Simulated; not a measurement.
# PaSb (rocksalt): equation of state

How stiff is PaSb (rocksalt)? The start comes from a prototype table, not from a measured structure.

Computed with an electronic-structure code (DFT PBE+U (U_eff = 3 eV on Pa 5f), scalar-relativistic, plane waves, PAW, unless a step's input says otherwise).

4 further runs of the same task are left out: 3 that didn't finish, 1 set aside as unsound or not needed.

## 1. The starting structure

The structure is cubic, space group Fm-3m (No. 225). Conventional cell: a = 6.291 Å, b = 6.291 Å, c = 6.291 Å, α = 90.00°, β = 90.00°, γ = 90.00°. Pa (site symmetry m-3m) is surrounded by 6 Sb at 3.15 Å. Sb (site symmetry m-3m) is surrounded by 6 Pa at 3.15 Å.

As a file:

```
CELL_PARAMETERS angstrom
0.00000 3.14544 3.14544
3.14544 0.00000 3.14544
3.14544 3.14544 0.00000
ATOMIC_POSITIONS crystal
Pa 0.50000 0.50000 0.50000
Sb 0.00000 0.00000 0.00000
```

This cell comes from an earlier session at PBE+U (U_eff = 3 eV on Pa 5f): 31.120 Å³/atom at 0.00 GPa, on a 8×8×8 mesh.

Volume factors to run: 1.020, 1.040, 1.070, 1.100.

## 2. At 1.020 of the relaxed volume

File input.yaml:

```yaml
crystal:
  lattice:
    - [0.0, 3.1662678013, 3.1662678013]
    - [3.1662678013, 0.0, 3.1662678013]
    - [3.1662678013, 3.1662678013, 0.0]
  atoms:
    - { symbol: Pa, position: [0.5, 0.5, 0.5], spin: 1.14 }
    - { symbol: Sb, position: [0.0, 0.0, 0.0] }
basis:
  ecutwfc: 420
  ecutrho_ratio: 4
kpoints:
  mp_grid: { grid: [8, 8, 8] }
hamiltonian:
  xc: pbe
  hubbard:
    sites:
      - { species: Pa, l: f, u_eff: 3.0, starting_ns: start.occupation_matrices }
    ns_hold: { iters: 6 }
scf:
  occupations: { method: gaussian, width: 0.05 }
  lower_state_search: "off"
output:
  forces: true
  stress: true
  eigenvalues: true
  populations: true
  hubbard: { sites: [{ species: Pa, l: f }] }
magnetization:
  spin_polarized: true
```

start.occupation_matrices holds the open shells' occupation matrices from the neighbouring geometry.

Command:

```bash
> dft run input.yaml --threads 2 --pin off --max-ram 3072MiB --backend cpu --events-out ev --progress --plain --runs-dir out
```

The program printed:

```text
Warning: crystal.symmetry: narrowed to the stabiliser of the occupation matrices — unitary ops 48 → 12; lowered by the specified shell (site 0, l: f); largest admitted image defect 6.7e-16, smallest excluded 4.6e-1 — at a splitting's scale: the group the occupation matrices' own texture admits
Warning: RAYON_NUM_THREADS=2 ignored (pool sized by the plan → 2); use --threads N
Pa: projections on atomic orbitals take those of the free atom [Xe 4f14 5d10] 5f2 6s2 6p6 6d1 7s2, of charge +0.00 (hamiltonian.pseudopotentials.projection_atoms); the dataset's partial waves leave at most 6.5e-5 of an orbital's norm unspanned inside its sphere
Sb: projections on atomic orbitals take those of the free atom [Kr] 4d10 5s2 5p3, of charge +0.00 (hamiltonian.pseudopotentials.projection_atoms); the dataset's partial waves leave at most 3.6e-6 of an orbital's norm unspanned inside its sphere
hamiltonian.hubbard.sites[].starting_ns: atoms 0 take their starting occupation matrices from start.occupation_matrices, whose run converged (SHA-256 )
band count auto-derived: 24, from the close of a first SCF at 19 (N_el = 28.0; filled up to band 14; 19 by the electrons, moments and atoms)
Engine: dft, aarch64-unknown-linux-gnu
Pseudopotentials: kind: paw
Pseudopotential: Pa, paw, valence charge 13, recommended cutoff 420 eV (normal), Pa.paw
Pseudopotential: Sb, paw, valence charge 15, recommended cutoff 420 eV (normal), Sb.paw
Functional definition: PBE
  parameter kappa = 0.804
  parameter beta = 0.06672455060314922
  exchange = pbe_x(kappa = kappa, mu = beta*pi^2/3)
  correlation = pbe_c(beta = beta)
Crystal: 2 atoms, lattice volume = 63.485 Å³
Basis set: ecut = 420 eV, 1243 PW (Γ), exchange–correlation on 60×60×60 points (8 copies of the dense FFT grid, shifted against one another)
Bands: 19, of which v1, the nominal top of the filled ones, is band 14 counted from 1 (13 counted from 0)
Symmetry: 12 space group operations
k-points: 65 of 512
Non-local potential: Pa, projectors of the file, l = 0: 3, l = 1: 2, l = 2: 2, l = 3: 3
Non-local potential: Sb, projectors of the file, l = 0: 2, l = 1: 2, l = 2: 2, l = 3: 2
PAW form: soft (Blöchl's): semilocal exchange-correlation on the pseudo side does not see the compensation charge
PAW one-centre angular grid: Pa, 590 points (default); XC on 64 Gauss nodes
PAW one-centre angular grid: Sb, 590 points (default); XC on 64 Gauss nodes
Initial density: superposition of atomic densities (chi_scale 0.1, normalization cell)
Starting moments: Σ|m| = 1.14 μB on 1 of 2 sites
Initial wavefunctions: pseudopotential atomic-orbital guess
Functional: x = pbe(κ = 0.804, μ = 0.2195149727645171), c = pbe(β = 0.06672455060314922)
SCF iter   1: F=—  HF=-20131.895772 eV  |F-HF|=—  |Δ(HF+E_count)|=         —  Δρ=2.57e-2 (↑2.52e-2 ↓2.57e-2)  dr2=9.36e-1  dr2_m=1.98e-1  M=1.168 μB ∫|m|=1.202 μB  β_m=1.00  ethr=3.10e-3  ⟨swp⟩=5.9  Hψ=11297  notcnv=0
preconditioner: auto → Kerker (q_TF=auto, 2.380 Å⁻¹)  [metal: Δε(μ)=0.018 eV  Ē_g=5.546 eV  σ=0.050 eV  W_gap=0.20  n_scr=14 (ndim 8)  ℏωp=14.7 eV  f_vac=0.000  D(μ)=2.02/eV (n_scr^D=14)]
spin=Collinear: Kerker preconditioning applied to the charge; magnetization (m = ρ↑ − ρ↓) channel mixes plain (no charge-response kernel on spin).
SCF iter   2: F=—  HF=-20131.894558 eV  |F-HF|=—  |Δ(HF+E_count)|=   1.21e-3  Δρ=1.38e-2 (↑1.38e-2 ↓1.22e-2)  dr2=4.74e-1  dr2_m=3.96e-3  M=1.151 μB ∫|m|=1.213 μB  β_m=1.00  ethr=3.10e-3  ⟨swp⟩=2.0  Hψ=4045  notcnv=0  defer=98
SCF iter   3: F=—  HF=-20131.839053 eV  |F-HF|=—  |Δ(HF+E_count)|=   5.55e-2  Δρ=5.39e-3 (↑5.39e-3 ↓2.81e-3)  dr2=2.81e-2  dr2_m=3.02e-3  M=1.203 μB ∫|m|=1.269 μB  β_m=1.00  ethr=1.69e-3  ⟨swp⟩=4.6  Hψ=5370  notcnv=0  defer=99
SCF iter   4: F=—  HF=-20131.870904 eV  |F-HF|=—  |Δ(HF+E_count)|=   3.19e-2  Δρ=2.05e-3 (↑2.05e-3 ↓1.81e-3)  dr2=8.37e-3  dr2_m=5.47e-5  M=1.204 μB ∫|m|=1.272 μB  β_m=1.00  ethr=1.01e-4  ⟨swp⟩=3.0  Hψ=5192  notcnv=0  defer=96
SCF iter   5: F=—  HF=-20131.889014 eV  |F-HF|=—  |Δ(HF+E_count)|=   1.81e-2  Δρ=5.25e-4 (↑5.16e-4 ↓5.25e-4)  dr2=2.88e-4  dr2_m=4.26e-6  M=1.209 μB ∫|m|=1.277 μB  β_m=0.30  ethr=2.99e-5  ⟨swp⟩=2.6  Hψ=4398  notcnv=0  defer=96
Mixer restart at iter 5: flushing history
spin-set hold released at iteration 5 (site moments contracting): the magnetisation degrees of freedom join the quasi-Newton model from the next iteration; the mixer history was flushed
SCF iter   6: F=—  HF=-20131.898573 eV  |F-HF|=—  |Δ(HF+E_count)|=   9.56e-3  Δρ=3.94e-4 (↑3.83e-4 ↓3.94e-4)  dr2=1.55e-4  dr2_m=8.51e-6  M=1.212 μB ∫|m|=1.280 μB  β_m=0.65  ethr=1.03e-6  ⟨swp⟩=2.0  Hψ=3908  notcnv=0  defer=95
SCF iter   7: F=—  HF=-20131.908308 eV  |F-HF|=—  |Δ(HF+E_count)|=   9.73e-3  Δρ=9.90e-5 (↑8.48e-5 ↓9.90e-5)  dr2=1.32e-5  dr2_m=2.54e-6  M=1.218 μB ∫|m|=1.286 μB  β_m=0.65  ethr=5.53e-7  ⟨swp⟩=2.1  Hψ=4729  notcnv=0  defer=95
Mixer restart at iter 7: flushing history
SCF iter   8: F=—  HF=-20131.908328 eV  |F-HF|=—  |Δ(HF+E_count)|=         —  Δρ=6.07e-5 (↑5.18e-5 ↓6.07e-5)  dr2=5.68e-6  dr2_m=9.04e-7  M=1.219 μB ∫|m|=1.287 μB  β_m=0.65  ethr=4.73e-8  ⟨swp⟩=1.8  Hψ=2815  notcnv=0  defer=95
[... 2 lines left out ...]
SCF iter  11: F=-20131.908335 eV  HF=-20131.908335 eV  |F-HF|=4.16e-8  |Δ(HF+E_count)|=   3.23e-7  Δρ=8.03e-6 (↑8.03e-6 ↓1.74e-6)  dr2=2.40e-8  dr2_m=1.21e-8  M=1.221 μB ∫|m|=1.289 μB  ethr=3.57e-10  ⟨swp⟩=9.0  Hψ=12327  notcnv=0
SCF 1, on 19 bands, converged in 11 iterations: F = -20131.908335 eV; the run's SCF on all bands comes behind
The result of the SCF on 19 bands, without a stress, told ahead of the SCF on all bands, whose result is the run's:
SCF converged after 11 iterations
Magnetization: 1.2208 μB (14.6104 up, 13.3896 down)
Absolute magnetization: 1.2809 μB (∫|ρ↑−ρ↓|, with the PAW one-centre terms)
Spin contamination: 0.0114 ħ² per cell (⟨S²⟩ above its minimum at these occupations)
Per-site moments (μB) at R_I (Å): [(1.0527156801454522, 1.3060854680362501), (-0.02355012493505098, 1.3060854680362501)]
Free energy (F): -20131.908335 eV
Harris-Foulkes:  -20131.908335 eV  (|F-HF|=4.16e-8)
Internal energy: -20131.906394 eV  (E = F + TS)
E sigma→0 (E₀):  -20131.907364 eV
Entropy (-TS):   -0.001941 eV (-0.971 meV/atom)
Fermi energy:    12.934176 eV
--- Per-component energies (eV) ---
  E_band       = -168.204566
  E_kinetic    = 450.979113
  E_local      = -2082.804073  (includes V_loc(G=0)·N_el)
  E_nonlocal   = 556.496692
  E_hartree    = 890.222482
  E_xc         = -371.059191
  E_vxc        = -271.317668  (∫ρ·V_xc dr)
  E_hubbard    = 0.725258  (on-site DFT+U / exact-exchange correction)
  E_vhub       = -0.731213  (the Hubbard potential's part of the band-sum identity)
  E_paw        = -17039.424305  (= ΣΔE_a)
  E_vpaw       = -601.274494  (= ΣTr[D̂ρ^β])
  E_aug_tail   = 0.000002  (compensation charges beyond the density's cutoff)
  E_ewald      = -2537.042369
  E_smearing   = -0.001941  (= −TS)
  E_closure    = 0.000000  (closes the sum)
  Σ components = -20131.908335   (vs F -20131.908335, Δ=0.00e0)
--- Specified on-site occupations, and those of the state reported ---
  electrons in the specified blocks: 1.4579 specified, 1.4545 found
  site 0 (l=f) ↑: largest change of an orbital's occupation 0.0025; electrons 1.2506 specified, 1.2532 found; spectral distance 0.0026
  site 0 (l=f) ↓: largest change of an orbital's occupation 0.0012; electrons 0.2072 specified, 0.2013 found; spectral distance 0.0023
--- Forces (eV/Å), atoms counted from 1 ---
  atom   1  Pa     0.00000000    -0.00000000     0.00000000
  atom   2  Sb    -0.00000000     0.00000000    -0.00000000
  max |Σ_I F_I| component: 2.47e-29 eV/Å
--- Band table (eV; the first three rows and the last of 130) ---
  k-point 0 ↑: bands = ["-30.4669", "-15.8252", "-15.8252", "-15.7841", "-15.7841", "-15.7824", "-6.7904", "-6.7793", "-6.7793", "2.3469", "9.8007", "11.7706", "11.7706", "12.5399", "12.6252", "12.6252", "13.3967", "13.3967", "13.5137"]
  k-point 1 ↑: bands = ["-30.4657", "-15.8261", "-15.8259", "-15.7839", "-15.7837", "-15.7821", "-6.8331", "-6.7888", "-6.7792", "2.5586", "9.7712", "10.9290", "11.2375", "12.2168", "12.7208", "12.8263", "12.9998", "13.6224", "13.7075"]
  k-point 2 ↑: bands = ["-30.4627", "-15.8282", "-15.8276", "-15.7836", "-15.7827", "-15.7811", "-6.9541", "-6.7886", "-6.7788", "3.1215", "9.3777", "9.8990", "10.4686", "11.3982", "12.9053", "13.2749", "13.2777", "13.7753", "13.8922"]
  k-point 64 ↓: bands = ["-29.8824", "-15.8357", "-15.8357", "-15.7893", "-15.7871", "-15.7871", "-6.6568", "-6.2844", "-6.2844", "4.2018", "7.9085", "9.8985", "9.8985", "14.0956", "14.1178", "14.1178", "14.3875", "14.3875", "14.6516"]
Bands: 24, of which v1, the nominal top of the filled ones, is band 14 counted from 1 (13 counted from 0)
Initial density: handed on by an earlier stage of this run
Starting moments: Σ|m| = 1.14 μB on 1 of 2 sites; this step starts from the density that it was given
iter 1 solved again at ethr=1.83e-7 eV; its pass at ethr=3.10e-3 eV (dr2=5.12e-5 eV) is discarded
SCF iter   1: F=—  HF=-20131.908335 eV  |F-HF|=—  |Δ(HF+E_count)|=         —  Δρ=8.00e-6 (↑8.00e-6 ↓1.77e-6)  dr2=2.27e-8  dr2_m=1.22e-8  M=1.221 μB ∫|m|=1.289 μB  β_m=0.30  ethr=1.83e-7  ⟨swp⟩=3.3  Hψ=23321  notcnv=0
eigensolver tolerance schedule: the retry pair's looser diagonalisation over-reported the residual by 2255.21 of it (diagonalisation noise at 0.15 of the residual, at the tolerance the schedule requests for it); recorded, not acted on — ethr = c·dr2/N_el stays at c = 1.0e-1
preconditioner: auto → Kerker (q_TF=auto, 2.380 Å⁻¹)  [metal: Δε(μ)=0.033 eV  Ē_g=5.627 eV  σ=0.050 eV  W_gap=0.34  n_scr=14 (ndim 8)  ℏωp=14.7 eV  f_vac=0.000  D(μ)=1.55/eV (n_scr^D=14)]
spin=Collinear: Kerker preconditioning applied to the charge; magnetization (m = ρ↑ − ρ↓) channel mixes plain (no charge-response kernel on spin).
iter 2 did not close the SCF: its close was put off for a magnetic moment that had not settled (scf_convergence_deferred on its scf_iter line)
SCF iter   2: F=-20131.908335 eV  HF=-20131.908335 eV  |F-HF|=3.86e-8  |Δ(HF+E_count)|=   6.63e-8  Δρ=7.20e-6 (↑7.20e-6 ↓1.47e-6)  dr2=1.76e-8  dr2_m=9.63e-9  M=1.221 μB ∫|m|=1.289 μB  β_m=0.65  ethr=8.10e-11  ⟨swp⟩=6.2  Hψ=12179  notcnv=0
iter 3 did not close the SCF: its close was put off for a magnetic moment that had not settled (scf_convergence_deferred on its scf_iter line)
SCF iter   3: F=-20131.908335 eV  HF=-20131.908335 eV  |F-HF|=9.60e-9  |Δ(HF+E_count)|=   1.78e-7  Δρ=5.29e-6 (↑5.29e-6 ↓9.80e-7)  dr2=1.45e-8  dr2_m=4.50e-9  M=1.221 μB ∫|m|=1.289 μB  β_m=0.82  ethr=6.30e-11  ⟨swp⟩=2.1  Hψ=10427  notcnv=0
iter 4 did not close the SCF: its close was put off for a magnetic moment that had not settled (scf_convergence_deferred on its scf_iter line)
SCF iter   4: F=-20131.908335 eV  HF=-20131.908335 eV  |F-HF|=1.25e-8  |Δ(HF+E_count)|=   2.65e-8  Δρ=3.65e-6 (↑3.65e-6 ↓6.61e-7)  dr2=3.75e-9  dr2_m=2.41e-9  M=1.221 μB ∫|m|=1.289 μB  β_m=0.91  ethr=5.19e-11  ⟨swp⟩=1.6  Hψ=8723  notcnv=0
SCF iter   5: F=-20131.908335 eV  HF=-20131.908335 eV  |F-HF|=3.64e-10  |Δ(HF+E_count)|=   9.33e-8  Δρ=5.96e-7 (↑5.56e-7 ↓5.96e-7)  dr2=1.53e-10  dr2_m=1.45e-10  M=1.221 μB ∫|m|=1.289 μB  ethr=1.34e-11  ⟨swp⟩=1.6  Hψ=9661  notcnv=0
SCF 2 converged in 5 iterations: F = -20131.908335 eV  dr2 = 1.53e-10
SCF converged after 16 iterations (11 of them on 19 bands)
Magnetization: 1.2207 μB (14.6104 up, 13.3896 down)
Absolute magnetization: 1.2808 μB (∫|ρ↑−ρ↓|, with the PAW one-centre terms)
Spin contamination: 0.0114 ħ² per cell (⟨S²⟩ above its minimum at these occupations)
Per-site moments (μB) at R_I (Å): [(1.0526616683241001, 1.3060854680362501), (-0.023541570327018965, 1.3060854680362501)]
Free energy (F): -20131.908335 eV
Harris-Foulkes:  -20131.908335 eV  (|F-HF|=3.64e-10)
Internal energy: -20131.906392 eV  (E = F + TS)
E sigma→0 (E₀):  -20131.907364 eV
Entropy (-TS):   -0.001944 eV (-0.972 meV/atom)
Fermi energy:    12.934172 eV
--- Per-component energies (eV) ---
  E_band       = -168.205617
  E_kinetic    = 450.979682
  E_local      = -2082.805820  (includes V_loc(G=0)·N_el)
  E_nonlocal   = 556.497783
  E_hartree    = 890.223131
  E_xc         = -371.059284
  E_vxc        = -271.317741  (∫ρ·V_xc dr)
  E_hubbard    = 0.725259  (on-site DFT+U / exact-exchange correction)
  E_vhub       = -0.731212  (the Hubbard potential's part of the band-sum identity)
  E_paw        = -17039.424775  (= ΣΔE_a)
  E_vpaw       = -601.274546  (= ΣTr[D̂ρ^β])
  E_aug_tail   = 0.000002  (compensation charges beyond the density's cutoff)
  E_ewald      = -2537.042369
  E_smearing   = -0.001944  (= −TS)
  E_closure    = -0.000000  (closes the sum)
  Σ components = -20131.908335   (vs F -20131.908335, Δ=0.00e0)
--- Specified on-site occupations, and those of the state reported ---
  electrons in the specified blocks: 1.4579 specified, 1.4545 found
  site 0 (l=f) ↑: largest change of an orbital's occupation 0.0031; electrons 1.2506 specified, 1.2532 found; spectral distance 0.0026
  site 0 (l=f) ↓: largest change of an orbital's occupation 0.0012; electrons 0.2072 specified, 0.2013 found; spectral distance 0.0023
--- Forces (eV/Å), atoms counted from 1 ---
  atom   1  Pa     0.00000000    -0.00000000     0.00000000
  atom   2  Sb    -0.00000000     0.00000000    -0.00000000
  max |Σ_I F_I| component: 3.66e-29 eV/Å
--- Stress (GPa, compression-positive) ---
       -1.499556       0.073638       0.073638
        0.073638      -1.499556       0.073638
        0.073638       0.073638      -1.499556
  P = ⅓ Tr σ = -1.4996 GPa (-14.996 kbar)
--- Band table (eV; the first three rows and the last of 130) ---
  k-point 0 ↑: bands = ["-30.4669", "-15.8252", "-15.8252", "-15.7841", "-15.7841", "-15.7824", "-6.7900", "-6.7796", "-6.7796", "2.3469", "9.8007", "11.7706", "11.7706", "12.5400", "12.6252", "12.6252", "13.3967", "13.3967", "13.5131", "14.0906", "14.0906", "14.2686", "14.2729", "15.3787"]
  k-point 1 ↑: bands = ["-30.4657", "-15.8261", "-15.8259", "-15.7840", "-15.7837", "-15.7821", "-6.8332", "-6.7885", "-6.7795", "2.5586", "9.7712", "10.9290", "11.2375", "12.2165", "12.7209", "12.8262", "12.9999", "13.6223", "13.7075", "14.1105", "14.1290", "14.2930", "14.8302", "15.5284"]
  k-point 2 ↑: bands = ["-30.4628", "-15.8283", "-15.8276", "-15.7836", "-15.7827", "-15.7812", "-6.9543", "-6.7883", "-6.7790", "3.1215", "9.3778", "9.8989", "10.4686", "11.3979", "12.9055", "13.2747", "13.2779", "13.7752", "13.8921", "14.1789", "14.2323", "14.3919", "14.8900", "17.1891"]
  k-point 64 ↓: bands = ["-29.8826", "-15.8358", "-15.8358", "-15.7893", "-15.7871", "-15.7871", "-6.6560", "-6.2850", "-6.2850", "4.2019", "7.9083", "9.8984", "9.8984", "14.0946", "14.1178", "14.1178", "14.3875", "14.3875", "14.6507", "14.7514", "15.0818", "15.0818", "15.6066", "17.0269"]
Occupation matrices written to <dir>
--- Löwdin populations: 2 sites ---
  site symbol       q [e]    m [muB]
     0     Pa     13.1100     1.2797
     1     Sb     14.8440    -0.0648
  spilling = 0.001642 (of n_electrons = 28.000000)
--- Occupation matrices: 1 shell (run DFT+U table (all-electron-ortho-atomic); ε = 1.33e-3) ---
  Pa0 f_5F: site group Oh (m-3m)
  Pa0 f_5F up     Tr n = 1.2532  λ = 0.019 0.035 0.041 0.041 0.072 0.072 0.974  [xyz 0.99 (A2u 0.99) A2u(0.99) | z(x2-y2) 0.33 (T2u 1.00) T2u(1.00) | 2× z(x2-y2) 0.30 (T2u 0.89) T2u(0.89) | 2× z3 0.30 (T1u 0.89) T1u(0.89) | z3 0.33 (T1u 0.99) T1u(0.99)]
  Pa0 f_5F dn     Tr n = 0.2013  λ = 0.010 0.022 0.023 0.023 0.033 0.045 0.045  [xyz 1.00 (A2u 1.00) A2u(1.00) | 3× z(x2-y2) 0.33 (T2u 1.00) T2u(1.00) | z3 0.33 (T1u 1.00) T1u(1.00) | 2× z3 0.33 (T1u 0.99) T1u(0.99)]
  specified occupation → Pa0 f_5F up: matrix, ‖Δ‖_F = 0.0037, Tr Δ = -0.0026, displaced = 0.0038, d_λ = 0.0026; orbital distance = 0.0026
  specified occupation → Pa0 f_5F dn: matrix, ‖Δ‖_F = 0.0023, Tr Δ = +0.0059, displaced = 0.0030, d_λ = 0.0023; orbital distance = 0.0000
  Tr n, λ and their labels are of the run-group-symmetrised matrices; stabiliser: 12 of 96 elements of G0×{1,Θ} (closed), max defect 1.6e-15 at τ = 2.8e-4
```

Wall time 13 s (2 threads of Arm Neoverse V2, shared host); peak memory 0.53 GiB.

Read off: volume 31.743 Å³/atom, pressure -1.50 GPa, a metal on this mesh, moments in the atoms' spheres Pa 1.05 μB.

(Continued in part 2 of 4.)
